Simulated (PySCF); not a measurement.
# CrBr6−: ligand-field states

Wanted: ligand-field states for CrBr6−.

Computed with PySCF 2.14.0 and routines of our own; the level stands in each step. Atoms count from 0.

### 1 The starting structure

7 atoms, charge -1, states of the metal's open shell are computed; geometry from: model geometry, bond lengths from ionic radii.

### 2 Ligand-field states: state-averaged CASSCF in water

Job settings and geometry (Å):

```
{"job": {"kind": "lf", "basis": {"metal": "x2c-TZVPall", "ligand": "x2c-SVPall"}, "nevpt": true, "solvent": "water"}, "charge": -1, "metal": "Cr", "open_shell": "d1"}
Cr     0.000000     0.000000     0.000000
Br     1.661701    -0.959383     1.356773
Br     0.000000     1.918767     1.356773
Br    -1.661701    -0.959383     1.356773
Br     1.661701     0.959383    -1.356773
Br    -1.661701     0.959383    -1.356773
Br    -0.000000    -1.918767    -1.356773
```

Method: state-averaged CASSCF of the metal d shell, SC-NEVPT2 on the averaged canonical orbitals, state-interaction spin-orbit coupling.

Launch:

```
$ OMP_NUM_THREADS=1 python lf_run.py task.json out
```

This one command runs all jobs of the session in turn.

The program printed:

```text
basis functions 240, electrons 235, active (1e, 5o)
stage 1: DIIS on the effective Fock matrix, level shift 0.30
cycle   1  E = -16672.6074371448  dE = -1.667e+04  max|g| = 1.243e+00
cycle   2  E = -16672.0089741831  dE =  5.985e-01  max|g| = 4.507e-01
cycle   3  E = -16671.8263299768  dE =  1.826e-01  max|g| = 1.209e+00
cycle   4  E = -16671.6829273874  dE =  1.434e-01  max|g| = 1.401e+00
cycle   5  E = -16671.8234253073  dE = -1.405e-01  max|g| = 1.250e+00
cycle   6  E = -16671.7986293415  dE =  2.480e-02  max|g| = 1.192e+00
cycle   7  E = -16672.1067544687  dE = -3.081e-01  max|g| = 7.237e-01
cycle   8  E = -16672.2384120105  dE = -1.317e-01  max|g| = 1.827e-01
cycle   9  E = -16671.9312672312  dE =  3.071e-01  max|g| = 6.855e-01
cycle  10  E = -16670.9972256683  dE =  9.340e-01  max|g| = 1.600e+00
cycle  11  E = -16670.2190591862  dE =  7.782e-01  max|g| = 1.841e+00
cycle  12  E = -16669.7015532830  dE =  5.175e-01  max|g| = 1.738e+00
cycle  13  E = -16669.6988223653  dE =  2.731e-03  max|g| = 1.749e+00
cycle  14  E = -16669.6226136831  dE =  7.621e-02  max|g| = 2.304e+00
cycle  15  E = -16669.3499392010  dE =  2.727e-01  max|g| = 3.227e+00
stage 2: quasi-Newton rotations from the point of smallest gradient
cycle  17  E = -16672.4380704472  dE = -1.997e-01  max|g| = 3.676e-01
cycle  18  E = -16672.9633216592  dE = -5.253e-01  max|g| = 4.860e-01
cycle  20  E = -16673.2882717080  dE = -3.250e-01  max|g| = 3.166e-01
cycle  21  E = -16673.4098235088  dE = -1.216e-01  max|g| = 4.271e-01
cycle  24  E = -16673.5146142005  dE = -1.048e-01  max|g| = 1.813e-01
cycle  25  E = -16673.5598467210  dE = -4.523e-02  max|g| = 1.186e-01
cycle  26  E = -16673.5791063646  dE = -1.926e-02  max|g| = 5.518e-02
cycle  27  E = -16673.5850529142  dE = -5.947e-03  max|g| = 4.468e-02
cycle  28  E = -16673.5889568627  dE = -3.904e-03  max|g| = 2.869e-02
cycle  29  E = -16673.5894714597  dE = -5.146e-04  max|g| = 6.093e-03
cycle  30  E = -16673.5895178242  dE = -4.636e-05  max|g| = 1.691e-03
cycle  31  E = -16673.5895199427  dE = -2.118e-06  max|g| = 4.290e-04
cycle  32  E = -16673.5895201340  dE = -1.913e-07  max|g| = 1.419e-04
cycle  33  E = -16673.5895201513  dE = -1.728e-08  max|g| = 4.319e-05
cycle  34  E = -16673.5895201524  dE = -1.146e-09  max|g| = 1.209e-05
cycle  35  E = -16673.5895201527  dE = -2.838e-10  max|g| = 7.840e-06
converged average energy = -16673.5895201527

 mult deg   label        CASSCF/cm-1   NEVPT2/cm-1
   2   3   2T2g                0.3           0.3
   2   2   2Eg             24603.3       24360.8

spin-orbit levels / cm-1
      0.00  x2  2T2g 1.00
      0.48  x2  2T2g 1.00
    508.21  x2  2T2g 1.00
  24529.42  x2  2Eg 1.00
  24531.38  x2  2Eg 1.00
```

It took 1.8 min on 1 thread of Arm Neoverse V1, shared host; peak memory 0.83 GiB.

Warnings kept with the result: an active orbital is not mainly the metal shell.

An active orbital is only 54 % metal, under the run's own bar for a metal shell, so levels, ζ, ground spin and magnetism of this run may not be those of the metal's shell and are not read here.

### 3 Ligand-field states: state-averaged CASSCF (polar angle and twist at [50, 60]°) in water

Job settings and geometry (Å):

```
{"job": {"kind": "lf", "basis": {"metal": "x2c-TZVPall", "ligand": "x2c-SVPall"}, "nevpt": true, "solvent": "water", "reuse": true}, "charge": -1, "metal": "Cr", "open_shell": "d1"}
Cr     0.000000     0.000000     0.000000
Br     1.559023    -0.900102     1.510551
Br     0.000000     1.800204     1.510551
Br    -1.559023    -0.900102     1.510551
Br     1.559023     0.900102    -1.510551
Br    -1.559023     0.900102    -1.510551
Br    -0.000000    -1.800204    -1.510551
```

Method: state-averaged CASSCF of the metal d shell, SC-NEVPT2 on the averaged canonical orbitals, state-interaction spin-orbit coupling.

The program printed:

```text
basis functions 240, electrons 235, active (1e, 5o)
start from the orbitals of the previous structure
stage 1: DIIS on the effective Fock matrix, level shift 0.30
cycle   1  E = -16670.7336240436  dE = -1.667e+04  max|g| = 2.258e+00
cycle   2  E = -16672.2697142432  dE = -1.536e+00  max|g| = 5.019e-01
cycle   3  E = -16673.1271388411  dE = -8.574e-01  max|g| = 9.774e-01
cycle   4  E = -16671.7021974182  dE =  1.425e+00  max|g| = 1.624e+00
cycle   5  E = -16664.7734893710  dE =  6.929e+00  max|g| = 4.706e+00
cycle   6  E = -16662.3533942783  dE =  2.420e+00  max|g| = 3.479e+00
cycle   7  E = -16663.0275513737  dE = -6.742e-01  max|g| = 3.094e+00
cycle   8  E = -16663.5175092306  dE = -4.900e-01  max|g| = 4.134e+00
cycle   9  E = -16664.9105494131  dE = -1.393e+00  max|g| = 4.069e+00
cycle  10  E = -16666.3228792787  dE = -1.412e+00  max|g| = 3.775e+00
...
cycle  34  E = -16673.5642895123  dE = -1.860e-04  max|g| = 4.353e-03
cycle  35  E = -16673.5643301931  dE = -4.068e-05  max|g| = 2.120e-03
cycle  36  E = -16673.5643425393  dE = -1.235e-05  max|g| = 1.183e-03
cycle  37  E = -16673.5643484644  dE = -5.925e-06  max|g| = 5.861e-04
cycle  38  E = -16673.5643496461  dE = -1.182e-06  max|g| = 3.296e-04
cycle  39  E = -16673.5643498794  dE = -2.333e-07  max|g| = 1.460e-04
cycle  40  E = -16673.5643499421  dE = -6.266e-08  max|g| = 7.259e-05
cycle  41  E = -16673.5643499611  dE = -1.903e-08  max|g| = 3.436e-05
cycle  42  E = -16673.5643499656  dE = -4.475e-09  max|g| = 2.064e-05
cycle  43  E = -16673.5643499670  dE = -1.426e-09  max|g| = 1.218e-05
cycle  44  E = -16673.5643499675  dE = -5.093e-10  max|g| = 6.537e-06
converged average energy = -16673.5643499675

 mult deg   label        CASSCF/cm-1   NEVPT2/cm-1
   2   2   2Eg                 0.2           0.2
   2   1   2A1g              635.7         305.1
   2   2   2Eg             25113.5       24629.5

spin-orbit levels / cm-1
      0.00  x2  2Eg 1.00
    195.85  x2  2Eg 0.63 2A1g 0.37
    656.03  x2  2A1g 0.63 2Eg 0.37
  24736.60  x2  2Eg 1.00
  24887.22  x2  2Eg 1.00
```

It took 2 min on 1 thread of Arm Neoverse V1, shared host; peak memory 0.79 GiB.

Warnings kept with the result: an active orbital is not mainly the metal shell.

An active orbital is only 53 % metal, under the run's own bar for a metal shell, so levels, ζ, ground spin and magnetism of this run may not be those of the metal's shell and are not read here.

### 4 Ligand-field states: state-averaged CASSCF (polar angle and twist at [59, 60]°) in water

Job settings and geometry (Å):

```
{"job": {"kind": "lf", "basis": {"metal": "x2c-TZVPall", "ligand": "x2c-SVPall"}, "nevpt": true, "solvent": "water", "reuse": true}, "charge": -1, "metal": "Cr", "open_shell": "d1"}
Cr     0.000000     0.000000     0.000000
Br     1.744472    -1.007172     1.210339
Br     0.000000     2.014343     1.210339
Br    -1.744472    -1.007172     1.210339
Br     1.744472     1.007172    -1.210339
Br    -1.744472     1.007172    -1.210339
Br    -0.000000    -2.014343    -1.210339
```

With the program's defaults for keys left out, this is: state-averaged CASSCF of the metal d shell, SC-NEVPT2 on the averaged canonical orbitals, state-interaction spin-orbit coupling.

The program printed:

```text
basis functions 240, electrons 235, active (1e, 5o)
start from the orbitals of the previous structure
stage 1: DIIS on the effective Fock matrix, level shift 0.30
cycle   1  E = -16666.3527765156  dE = -1.667e+04  max|g| = 3.213e+00
cycle   2  E = -16671.8712136329  dE = -5.518e+00  max|g| = 7.123e-01
cycle   3  E = -16672.4411421187  dE = -5.699e-01  max|g| = 2.231e-01
cycle   4  E = -16672.6821898473  dE = -2.410e-01  max|g| = 1.088e+00
cycle   5  E = -16673.3500110298  dE = -6.678e-01  max|g| = 2.664e-01
cycle   6  E = -16673.2289951160  dE =  1.210e-01  max|g| = 8.633e-01
cycle   7  E = -16673.0935191841  dE =  1.355e-01  max|g| = 9.016e-01
cycle   8  E = -16673.2040982962  dE = -1.106e-01  max|g| = 5.673e-01
cycle   9  E = -16673.1694112662  dE =  3.469e-02  max|g| = 5.681e-01
cycle  10  E = -16673.1715079131  dE = -2.097e-03  max|g| = 5.976e-01
...
cycle  30  E = -16673.5705872749  dE = -1.296e-03  max|g| = 7.660e-03
cycle  31  E = -16673.5707677850  dE = -1.805e-04  max|g| = 6.602e-03
cycle  32  E = -16673.5708646343  dE = -9.685e-05  max|g| = 3.447e-03
cycle  33  E = -16673.5708849174  dE = -2.028e-05  max|g| = 9.216e-04
cycle  34  E = -16673.5708867380  dE = -1.821e-06  max|g| = 2.467e-04
cycle  35  E = -16673.5708870217  dE = -2.837e-07  max|g| = 1.631e-04
cycle  36  E = -16673.5708870945  dE = -7.280e-08  max|g| = 7.027e-05
cycle  37  E = -16673.5708871112  dE = -1.671e-08  max|g| = 3.475e-05
cycle  38  E = -16673.5708871142  dE = -3.020e-09  max|g| = 1.537e-05
cycle  39  E = -16673.5708871151  dE = -9.168e-10  max|g| = 1.010e-05
cycle  40  E = -16673.5708871155  dE = -3.165e-10  max|g| = 4.859e-06
converged average energy = -16673.5708871155

 mult deg   label        CASSCF/cm-1   NEVPT2/cm-1
   2   1   2A1g                0.0           0.0
   2   2   2Eg               541.7         211.8
   2   1   2D              25206.4       24624.1
   2   1   2D              25202.6       24624.8

spin-orbit levels / cm-1
      0.00  x2  2A1g 0.80 2Eg 0.20
    186.78  x2  2Eg 1.00
    611.65  x2  2Eg 0.80 2A1g 0.20
  24673.00  x2  2D 0.50 2D 0.50
  24826.39  x2  2D 0.50 2D 0.50
```

Run time: 1.8 min. Hardware: 1 thread of Arm Neoverse V1, shared host; peak memory 0.79 GiB.

Warnings kept with the result: an active orbital is not mainly the metal shell.

An active orbital is only 53 % metal, under the run's own bar for a metal shell, so levels, ζ, ground spin and magnetism of this run may not be those of the metal's shell and are not read here.

(Part 1 of 2 ends here.)
